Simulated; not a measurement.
The system is YbRu.

```
CELL_PARAMETERS angstrom
0.00000 2.77452 2.77452
2.77452 0.00000 2.77452
2.77452 2.77452 0.00000
ATOMIC_POSITIONS crystal
Yb 0.50000 0.50000 0.50000
Ru 0.00000 0.00000 0.00000
```

The cell was built by a generator and needn't be a form met in nature.

Base run:

* Program: an electronic-structure code
* Functional: PBE
* Potentials or basis: built-in PAW
* Cutoff: 420 eV (not typed: the program's choice for these potentials)
* k mesh: 6 × 6 × 6
* Occupations: fermi-dirac, width 0.05 eV
* Spin: non-collinear spin, ferromagnetic start, spin-orbit coupling
* Starting moments: [[0.707, 0.707, 0.0], [0.707, 0.707, 0.0]] μB

Its results: band gap on the k mesh none (metal or under the smearing width); pressure 0.2 GPa; net moment 0.86 μB per cell.

Task: The run is repeated on the same cell with these changes: spin from non-collinear spin, ferromagnetic start, spin-orbit coupling to collinear spin, ferromagnetic start; potential files from those of the base run to others of the same set; moments at the start from [0.71, 0.71, 0.0, 0.71, 0.71, 0.0] to [1.0, 1.0]. What comes out?

Result: Band gap on the k mesh none (metal or under the smearing width); pressure 0.6 GPa; net moment 0.95 μB per cell; site moments Yb +0.26; Ru +0.68 μB.

Caveats: without U or exact exchange the f levels are misplaced, which can close gaps and shift moments and volumes; the thresholds are loose for stress (some runs); spin-orbit coupling is left out, which moves the levels of the heavy elements (some runs).

Wall time of the runs with 2 atoms in the input: PBE band structure, 6.3 s; PBE band structure with spin-orbit coupling, 49 s. They ran on 2 threads of Arm Neoverse V2. Launch command: `dft run input.yaml --threads 2 --pin off --max-ram 5632MiB --backend cpu --events-out ev --progress --plain --runs-dir out`. This isn't a like-for-like benchmark. The hosts were shared, so the times are rough. The program was a development build.
